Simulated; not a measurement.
# Pr⁴⁺ in [Kr] 4d10 4f1 5s2 5p4 6p2: an all-electron calculation

Wanted: eigenvalues, radial structure and energy terms of the praseodymium ion Pr4+.

Method: scalar-relativistic Kohn-Sham, PBE, spin-polarised, spherical densities, point nucleus; open shells are filled with parallel spins first. Code: a radial shooting solver on a logarithmic mesh, Libxc functionals.

**1. The atom as given**

```
element       : praseodymium (Z = 59)
charge        : +4
electrons     : 55
configuration : [Kr] 4d10 4f1 5s2 5p4 6p2
```

The outer shells:

Pr⁴⁺
```
[Kr] core
4d [↑↓][↑↓][↑↓][↑↓][↑↓]
4f [↑ ][  ][  ][  ][  ][  ][  ]
5s [↑↓]
5p [↑↓][↑ ][↑ ]
6p [↑ ][↑ ][  ]
```

In the logs a row gives level, spin channel, occupation and eigenvalue; Etot, Ekin, Encl (electron-nucleus), Eh (Hartree) and Exc are energies, all in hartree; err is the last residual, it the number of iterations.

**2. The run**

Input:

```text
Z 59
configuration [Kr] 4d10 4f1 5s2 5p4 6p2
relativity scalar-relativistic
functional pbe,pbe
spin polarised
nucleus point
c 137.035999084
```

Standard output:

```text
1s      1   1.0000       -1539.15161739
2s      1   1.0000        -249.64627225
2p      1   3.0000        -223.61503455
3s      1   1.0000         -55.82483544
3p      1   3.0000         -47.58185295
3d      1   5.0000         -36.00941068
4s      1   1.0000         -13.02554953
4p      1   3.0000         -10.31555738
4d      1   5.0000          -6.43441065
4f      1   1.0000          -2.28248433
5s      1   1.0000          -3.41573370
5p      1   3.0000          -2.65635506
6p      1   2.0000          -1.08499050
1s      2   1.0000       -1539.14410508
2s      2   1.0000        -249.64234567
2p      2   3.0000        -223.60855665
3s      2   1.0000         -55.80649218
3p      2   3.0000         -47.56265242
3d      2   5.0000         -35.99316951
4s      2   1.0000         -12.97893577
4p      2   3.0000         -10.26831596
4d      2   5.0000          -6.38328004
4f      2   0.0000          -2.21568838
5s      2   1.0000          -3.30758816
5p      2   1.0000          -2.54992092
6p      2   0.0000          -0.99230625
Etot -9231.697084424632
Ekin 9806.036478022223
Encl -22271.488569995046
Eh 3447.171458706516
Exc -213.41645115832387
err 5.3492159582534955e-09
it 15
```

**3. Radial structure**

Sizes of the orbitals, from the radial functions (bohr):

| level | occupation | energy (eV) | <r> | outermost maximum (interpolated) | 90 % within | nodes |
| --- | --- | --- | --- | --- | --- | --- |
| 1s up | 1 | -41882 | 0.02409 | 0.0154 | 0.0435 | 0 |
| 1s down | 1 | -41882 | 0.02409 | 0.0154 | 0.0435 | 0 |
| 2s up | 1 | -6793.2 | 0.1031 | 0.0872 | 0.159 | 1 |
| 2s down | 1 | -6793.1 | 0.1031 | 0.0872 | 0.159 | 1 |
| 2p up | 3 | -6084.9 | 0.09056 | 0.0703 | 0.147 | 0 |
| 2p down | 3 | -6084.7 | 0.09056 | 0.0703 | 0.147 | 0 |
| 3s up | 1 | -1519.1 | 0.2724 | 0.249 | 0.400 | 2 |
| 3s down | 1 | -1518.6 | 0.2723 | 0.249 | 0.399 | 2 |
| 3p up | 3 | -1294.8 | 0.2705 | 0.244 | 0.405 | 1 |
| 3p down | 3 | -1294.2 | 0.2704 | 0.244 | 0.405 | 1 |
| 3d up | 5 | -979.87 | 0.2476 | 0.201 | 0.387 | 0 |
| 3d down | 5 | -979.42 | 0.2475 | 0.201 | 0.387 | 0 |
| 4s up | 1 | -354.44 | 0.6194 | 0.578 | 0.889 | 3 |
| 4s down | 1 | -353.17 | 0.6192 | 0.578 | 0.888 | 3 |
| 4p up | 3 | -280.70 | 0.6546 | 0.602 | 0.950 | 2 |
| 4p down | 3 | -279.42 | 0.6541 | 0.603 | 0.949 | 2 |
| 4d up | 5 | -175.09 | 0.7152 | 0.631 | 1.07 | 1 |
| 4d down | 5 | -173.70 | 0.7136 | 0.631 | 1.07 | 1 |
| 5s up | 1 | -92.947 | 1.393 | 1.30 | 1.97 | 4 |
| 5s down | 1 | -90.004 | 1.394 | 1.29 | 1.98 | 4 |
| 5p up | 3 | -72.283 | 1.550 | 1.43 | 2.21 | 3 |
| 5p down | 1 | -69.387 | 1.557 | 1.43 | 2.23 | 3 |
| 4f up | 1 | -62.110 | 0.9024 | 0.656 | 1.48 | 0 |
| 4f down | 0 | -60.292 | 0.8930 | 0.654 | 1.46 | 0 |
| 6p up | 2 | -29.524 | 3.232 | 3.13 | 4.49 | 4 |

Radial density 4πr²ρ:

| r (bohr) | 4πr²ρ (e/bohr) |
| --- | --- |
| 0.000851 | 2.262 |
| 0.00133 | 4.796 |
| 0.00207 | 9.721 |
| 0.00324 | 18.99 |
| 0.00507 | 34.32 |
| 0.00793 | 54.96 |
| 0.0123 | 73.17 |
| 0.0193 | 76.94 |
| 0.0302 | 68.68 |
| 0.0469 | 80.19 |
| 0.0733 | 102.5 |
| 0.115 | 81.03 |
| 0.180 | 84.63 |
| 0.279 | 68.02 |
| 0.437 | 32.54 |
| 0.683 | 33.87 |
| 1.06 | 11.82 |
| 1.66 | 5.021 |
| 2.60 | 1.183 |
| 4.07 | 0.5290 |
| 6.32 | 0.01462 |

Slater integrals of the outer shells (eV):

| integral | shells | value |
| --- | --- | --- |
| F0 | 6p, 6p | 7.551 |
| F2 | 6p, 6p | 4.195 |
| F0 | 6p, 4f | 9.817 |
| F2 | 6p, 4f | 1.836 |
| G2 | 6p, 4f | 0.481 |
| G4 | 6p, 4f | 0.455 |
| F0 | 6p, 5p | 9.218 |
| F2 | 6p, 5p | 2.935 |
| G0 | 6p, 5p | 0.560 |
| G2 | 6p, 5p | 0.793 |

X-ray form factor f at sin θ/λ (1/Å): 0.05: 54.11, 0.15: 49.09, 0.25: 43.59, 0.4: 35.99, 0.6: 28.30, 1: 19.23, 1.5: 14.02.

**4. What came out**

```
                        quantity                   value
                    total energy      -9231.6971 hartree
exchange-correlation share of it                  2.31 %
                            −T/E                  1.0622
          highest occupied level       6p up, -29.524 eV
    most extended occupied level  6p up, <r> = 3.23 bohr
 radius at density 0.001 e/bohr³               4.61 bohr
    maxima of the radial density                       4
```

The radial density shows 4 maxima for 6 occupied principal shells; where shells overlap, one shows as a shoulder or not at all. Relativity lifts −T/E to 1.062. This is not the tabulated ground configuration, so its levels and sizes aren't those of the ground state, and no measured value stands beside it.

Cost: the run behind this needed 0.29 s of wall time on one thread (processor not recorded).
